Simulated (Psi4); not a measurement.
# C4F6 (SMILES FC(F)=C(F)C(F)=C(F)F) at B2PLYP/def2-SVP (density fitting for correlation)

What is the vertical ionisation energy of C4F6 at B2PLYP/def2-SVP (density fitting for correlation)? 

Program for the calculation: Psi4 1.11.

## Step 1: The molecule

C4F6: 10 atoms, total charge 0, spin state singlet. SMILES: `FC(F)=C(F)C(F)=C(F)F`. Geometry: relaxed at PBE0-D4/def2-TZVP. This is one conformer, not always the lowest.

Bond lengths: F1–C2 1.305 Å, C2–F3 1.305 Å, C2–C4 1.331 Å, C4–F5 1.337 Å, C4–C6 1.449 Å, C6–F7 1.337 Å, C6–C8 1.331 Å, C8–F9 1.305 Å, C8–F10 1.305 Å. Some angles: F1–C2–F3 112.3°, F1–C2–C4 123.7°, F3–C2–C4 124.0°, C2–C4–F5 118.1°, C2–C4–C6 125.1°, F5–C4–C6 116.8°, C4–C6–F7 116.8°, C4–C6–C8 125.1°, F7–C6–C8 118.1°, C6–C8–F9 124.0°.

## Step 2: The energy at B2PLYP/def2-SVP (density fitting for correlation)

c4f6.json

```json
{
 "schema_name": "qcschema_input",
 "schema_version": 1,
 "molecule": {
  "schema_name": "qcschema_molecule",
  "schema_version": 2,
  "symbols": ["F", "C", "F", "C", "F", "C", "F", "C", "F", "F"],
  "geometry": [-3.88113841, 3.1422366, 2.60239854, -1.82965173, 1.80869467, 2.29951323, -0.41840426, 1.78754863, 4.32259733, -1.26167565, 0.58747806, 0.17636814, -2.81952807, 0.84393279, -1.79695947, 0.88794451, -1.0750274, -0.15431504, 1.62784788, -2.39874275, 1.86733287, 2.12117978, -1.42833059, -2.31670974, 1.64430739, -0.18816003, -4.39506833, 3.92915635, -3.07957328, -2.60513864],
  "molecular_charge": 0,
  "molecular_multiplicity": 1,
  "fix_symmetry": "c1",
  "fix_com": true,
  "fix_orientation": true
 },
 "driver": "energy",
 "model": {
  "method": "b2plyp",
  "basis": "def2-SVP"
 },
 "keywords": {
  "puream": true,
  "e_convergence": 1e-09,
  "d_convergence": 1e-08,
  "scf_type": "pk",
  "dft_radial_points": 99,
  "dft_spherical_points": 590,
  "num_frozen_docc": 10
 }
}
```

Run with:

```console
$ psi4 --qcschema c4f6.json -n 1 --memory 2200MB
```

stdout:

```text
Psi4 1.11 release

   => Loading Basis Set <=

    Name: DEF2-SVP
    Role: ORBITAL
    Keyword: BASIS

         ---------------------------------------------------------
                                   SCF
                              RKS Reference
                        1 Threads,   2098 MiB Core
         ---------------------------------------------------------

  ==> Geometry <==

    Molecular point group: c1
    Full point group: C1

    Geometry (in Bohr), charge = 0, multiplicity = 1:

       Center              X                  Y                   Z               Mass
    ------------   -----------------  -----------------  -----------------  -----------------
         F           -3.881138410000     3.142236600000     2.602398540000    18.998403162730
         C           -1.829651730000     1.808694670000     2.299513230000    12.000000000000
         F           -0.418404260000     1.787548630000     4.322597330000    18.998403162730
         C           -1.261675650000     0.587478060000     0.176368140000    12.000000000000
         F           -2.819528070000     0.843932790000    -1.796959470000    18.998403162730
         C            0.887944510000    -1.075027400000    -0.154315040000    12.000000000000
         F            1.627847880000    -2.398742750000     1.867332870000    18.998403162730
         C            2.121179780000    -1.428330590000    -2.316709740000    12.000000000000
         F            1.644307390000    -0.188160030000    -4.395068330000    18.998403162730
         F            3.929156350000    -3.079573280000    -2.605138640000    18.998403162730

  Running in c1 symmetry.

  Rotational constants: A =      0.07974  B =      0.02798  C =      0.02190 [cm^-1]
  Rotational constants: A =   2390.48914  B =    838.80714  C =    656.54159 [MHz]
  Nuclear repulsion =  564.449321351638559

  Charge       = 0
  Multiplicity = 1
  Electrons    = 78
  Nalpha       = 39
  Nbeta        = 39

  ==> Algorithm <==

  SCF Algorithm Type is PK.
  DIIS enabled.
  MOM disabled.
  Fractional occupation disabled.
  Guess Type is SAD.
  Energy threshold   = 1.00e-09
  Density threshold  = 1.00e-08
  Integral threshold = 1.00e-12

  ==> Primary Basis <==

  Basis Set: DEF2-SVP
    Blend: DEF2-SVP
    Number of shells: 60
    Number of basis functions: 140
    Number of Cartesian functions: 150
    Spherical Harmonics?: true
    Max angular momentum: 2

  ==> DFT Potential <==

   => LibXC <=

    Version 7.1.2

   => Composite Functional: B2PLYP <=

    B2PLYP Double Hybrid Exchange-Correlation Functional

    Deriv               =              1
    GGA                 =           TRUE
    Meta                =          FALSE

    Exchange Hybrid     =           TRUE
    MP2 Hybrid          =           TRUE

   => Exchange Functionals <=

    0.4700     XC_GGA_X_B88

   => Exact (HF) Exchange <=

    0.5300               HF

   => Correlation Functionals <=

    0.7300     XC_GGA_C_LYP

   => MP2 Correlation <=

    0.2700       MP2

   => LibXC Density Thresholds  <==

    XC_GGA_C_LYP:  1.00E-14
    XC_GGA_X_B88:  1.00E-15

   => Molecular Quadrature <=

    Radial Scheme          =       TREUTLER
    Pruning Scheme         =           NONE
    Nuclear Scheme         =       TREUTLER

    Blocking Scheme        =         OCTREE
    BS radius alpha        =              1
    Pruning alpha          =              1
    Radial Points          =             99
    Spherical Points       =            590
    Total Points           =         548539
    Total Blocks           =           3876
    Max Points             =            256
    Max Functions          =            125
    Weights Tolerance      =       1.00E-15

  ==> Integral Setup <==

  Using in-core PK algorithm.
   Calculation information:
      Number of atoms:                  10
      Number of AO shells:              60
      Number of primitives:            120
      Number of atomic orbitals:       150
      Number of basis functions:       140

      Integral cutoff                 1.00e-12
      Number of threads:                 1

  Performing in-core PK
  Using 97426770 doubles for integral storage.
  We computed 1116147 shell quartets total.
  Whereas there are 1675365 unique shell quartets.

  ==> DiskJK: Disk-Based J/K Matrices <==

    J tasked:                  Yes
    K tasked:                  Yes
    wK tasked:                  No
    Memory [MiB]:             1416
    Schwarz Cutoff:          1E-12

  Cached 10.0% of DFT collocation blocks in 0.139 [GiB].

  Minimum eigenvalue in the overlap matrix is 1.3837795326E-03.
  Reciprocal condition number of the overlap matrix is 2.8486698130E-04.
    Using symmetric orthogonalization.

  ==> Pre-Iterations <==

  SCF Guess: Superposition of Atomic Densities via on-the-fly atomic UHF (no occupation information).

   -------------------------
    Irrep   Nso     Nmo
   -------------------------
     A        140     140
   -------------------------
    Total     140     140
   -------------------------

  ==> Iterations <==

                        Total Energy        Delta E     RMS |[F,P]|

   @RKS iter SAD:  -749.42073924353110   -7.49421e+02   0.00000e+00
   @RKS iter   1:  -749.59522023329941   -1.74481e-01   3.59791e-03 ADIIS/DIIS
   @RKS iter   2:  -749.62318572820493   -2.79655e-02   3.10515e-03 ADIIS/DIIS
   @RKS iter   3:  -749.69064872695594   -6.74630e-02   3.86967e-04 ADIIS/DIIS
   @RKS iter   4:  -749.69197444652036   -1.32572e-03   7.86556e-05 DIIS
   @RKS iter   5:  -749.69202685065841   -5.24041e-05   4.21100e-05 DIIS
   @RKS iter   6:  -749.69204110728617   -1.42566e-05   1.08805e-05 DIIS
   @RKS iter   7:  -749.69204223074610   -1.12346e-06   2.19832e-06 DIIS
   @RKS iter   8:  -749.69204229795707   -6.72110e-08   1.31791e-06 DIIS
   @RKS iter   9:  -749.69204231176707   -1.38100e-08   1.64783e-07 DIIS
   @RKS iter  10:  -749.69204231253116   -7.64089e-10   3.76058e-08 DIIS
   @RKS iter  11:  -749.69204231257493   -4.37694e-11   1.41974e-08 DIIS
   @RKS iter  12:  -749.69204231257640   -1.47793e-12   7.60191e-09 DIIS
  Energy and wave function converged.

  ==> Post-Iterations <==

   Electrons on quadrature grid:
      Ntotal   =   78.0000007936 ; deviation = 7.936e-07

    Orbital Energies [Eh]
    ---------------------

    Doubly Occupied:

       1A    -25.431744     2A    -25.431700     3A    -25.429179
       4A    -25.429177     5A    -25.400550     6A    -25.400546
       7A    -10.835677     8A    -10.835652     9A    -10.755893
      10A    -10.755426    11A     -1.478650    12A     -1.477747
      13A     -1.416269    14A     -1.413878    15A     -1.407099
      16A     -1.399935    17A     -0.967762    18A     -0.909727
      19A     -0.792842    20A     -0.759198    21A     -0.725087
      22A     -0.713482    23A     -0.695170    24A     -0.682120
      25A     -0.663885    26A     -0.658159    27A     -0.637490
      28A     -0.595187    29A     -0.584391    30A     -0.581055
      31A     -0.580166    32A     -0.576676    33A     -0.575727
      34A     -0.557673    35A     -0.552316    36A     -0.549719
      37A     -0.494931    38A     -0.377745    39A     -0.301334

    Virtual:

      40A      0.014204    41A      0.083835    42A      0.155334
      43A      0.184339    44A      0.192114    45A      0.202135
      46A      0.281888    47A      0.312822    48A      0.409247
      49A      0.462287    50A      0.467708    51A      0.481847
      52A      0.504823    53A      0.511813    54A      0.522777
      55A      0.544113    56A      0.562260    57A      0.584919
      58A      0.595175    59A      0.653163    60A      0.666567
      61A      0.674347    62A      0.682351    63A      0.783297
      64A      0.803810    65A      0.854429    66A      0.876701
      67A      1.194287    68A      1.196213    69A      1.205125
      70A      1.214741    71A      1.243035    72A      1.262749
      73A      1.265113    74A      1.298816    75A      1.334753
      76A      1.342953    77A      1.401659    78A      1.422433
      79A      1.436347    80A      1.476463    81A      1.494205
      82A      1.501327    83A      1.506040    84A      1.541299
      85A      1.552157    86A      1.580758    87A      1.653790
      88A      1.681281    89A      1.727952    90A      1.783681
      91A      1.830734    92A      1.836039    93A      1.920877
      94A      1.926495    95A      1.963623    96A      1.998992
      97A      2.004743    98A      2.049749    99A      2.055999
     100A      2.087642   101A      2.114432   102A      2.140461
     103A      2.220845   104A      2.294116   105A      2.302074
     106A      2.465530   107A      2.495859   108A      2.587446
     109A      2.731055   110A      2.806050   111A      3.151617
     112A      3.152526   113A      3.158983   114A      3.160041
     115A      3.174751   116A      3.189411   117A      3.193208
     118A      3.196329   119A      3.205194   120A      3.217829
     121A      3.232044   122A      3.241940   123A      3.312333
     124A      3.326042   125A      3.402378   126A      3.409662
     127A      3.459263   128A      3.463831   129A      3.530161
     130A      3.537986   131A      3.584153   132A      3.592752
     133A      3.797995   134A      3.831119   135A      3.911490
     136A      3.959506   137A      3.979605   138A      4.010989
     139A      4.147244   140A      4.171466

    Final Occupation by Irrep:
              A
    DOCC [    39 ]
    NA   [    39 ]
    NB   [    39 ]

  @RKS Final Energy:  -749.69204231257640

   => Energetics <=

    Nuclear Repulsion Energy =            564.4493213516385595
    One-Electron Energy =               -2161.5657635001825838
    Two-Electron Energy =                 887.8436807072691863
    DFT Exchange-Correlation Energy =     -40.4192808713015097
    Empirical Dispersion Energy =           0.0000000000000000
    VV10 Nonlocal Energy =                  0.0000000000000000
    Total Energy =                       -749.6920423125764046

Computation Completed

Properties will be evaluated at   0.000000,   0.000000,   0.000000 [a0]

Properties computed using the SCF density matrix

 Multipole Moments:

 ------------------------------------------------------------------------------------
     Multipole            Electronic (a.u.)      Nuclear  (a.u.)        Total (a.u.)
 ------------------------------------------------------------------------------------

 L = 1.  Multiply by 2.5417464519 to convert [e a0] to [Debye]
 Dipole X            :         -0.1804674            0.2469494            0.0664820
 Dipole Y            :         -0.2353207            0.3220661            0.0867453
 Dipole Z            :          0.0104793           -0.0143998           -0.0039205
 Magnitude           :                                                    0.1093617

 ------------------------------------------------------------------------------------

	total time  =         21 seconds =       0.35 minutes

   => Loading Basis Set <=

    Name: (DEF2-SVP AUX)
    Role: RIFIT
    Keyword: DF_BASIS_MP2

	 --------------------------------------------------------
	                          DF-MP2
	      2nd-Order Density-Fitted Moller-Plesset Theory
	              RMP2 Wavefunction,   1 Threads

	 --------------------------------------------------------

   => Auxiliary Basis Set <=

  Basis Set: (DEF2-SVP AUX)
    Blend: DEF2-SVP-RI
    Number of shells: 160
    Number of basis functions: 480
    Number of Cartesian functions: 550
    Spherical Harmonics?: true
    Max angular momentum: 3

	 --------------------------------------------------------
	                 NBF =   140, NAUX =   480
	 --------------------------------------------------------
	   CLASS    FOCC     OCC    AOCC    AVIR     VIR    FVIR
	   PAIRS      10      39      29     101     101       0
	 --------------------------------------------------------

	-----------------------------------------------------------
	 ==================> DF-MP2 Energies <====================
	-----------------------------------------------------------
	 Reference Energy          =    -749.6920423125764046 [Eh]
	 Singles Energy            =      -0.0000000000000000 [Eh]
	 Same-Spin Energy          =      -0.5339388657160690 [Eh]
	 Opposite-Spin Energy      =      -1.3874994217319476 [Eh]
	 Correlation Energy        =      -1.9214382874480167 [Eh]
	 Total Energy              =    -751.6134806000244453 [Eh]
	-----------------------------------------------------------
	 ================> DF-SCS-MP2 Energies <==================
	-----------------------------------------------------------
	 SCS Same-Spin Scale       =       0.3333333333333333 [-]
	 SCS Opposite-Spin Scale   =       1.2000000000000000 [-]
	 SCS Same-Spin Energy      =      -0.1779796219053563 [Eh]
	 SCS Opposite-Spin Energy  =      -1.6649993060783370 [Eh]
	 SCS Correlation Energy    =      -1.8429789279836934 [Eh]
	 SCS Total Energy          =    -751.5350212405601269 [Eh]
	-----------------------------------------------------------

    B2PLYP Energy Summary
    ---------------------
    DFT Reference Energy                  =  -749.6920423125764046
    Scaled MP2 Correlation                =    -0.5187883376109645
    @Final double-hybrid DFT total energy =  -750.2108306501874040

	total time  =          1 seconds =       0.02 minutes

    Psi4 run time: 0:00:21.74
```

The result, in JSON:

```text
{
 "driver": "energy",
 "model": {
  "method": "b2plyp",
  "basis": "def2-SVP"
 },
 "success": true,
 "return_result": -750.2108306501874,
 "properties": {
  "calcinfo_nbasis": 140,
  "calcinfo_nmo": 140,
  "calcinfo_nalpha": 39,
  "calcinfo_nbeta": 39,
  "calcinfo_natom": 10,
  "nuclear_repulsion_energy": 564.4493213516386,
  "return_energy": -750.2108306501874,
  "scf_one_electron_energy": -2161.5657635001826,
  "scf_two_electron_energy": 887.8436807072692,
  "scf_xc_energy": -40.41928087130151,
  "scf_dipole_moment": [0.06648199982733694, 0.08674533006591978, -0.00392049955578555],
  "scf_total_energy": -749.6920423125764,
  "scf_iterations": 12
 }
}
```

It took 23 s on 1 thread of Intel Xeon 6975P-C (Granite Rapids), shared host; peak memory 1.1 GiB.

(Continued in part 2 of 2.)
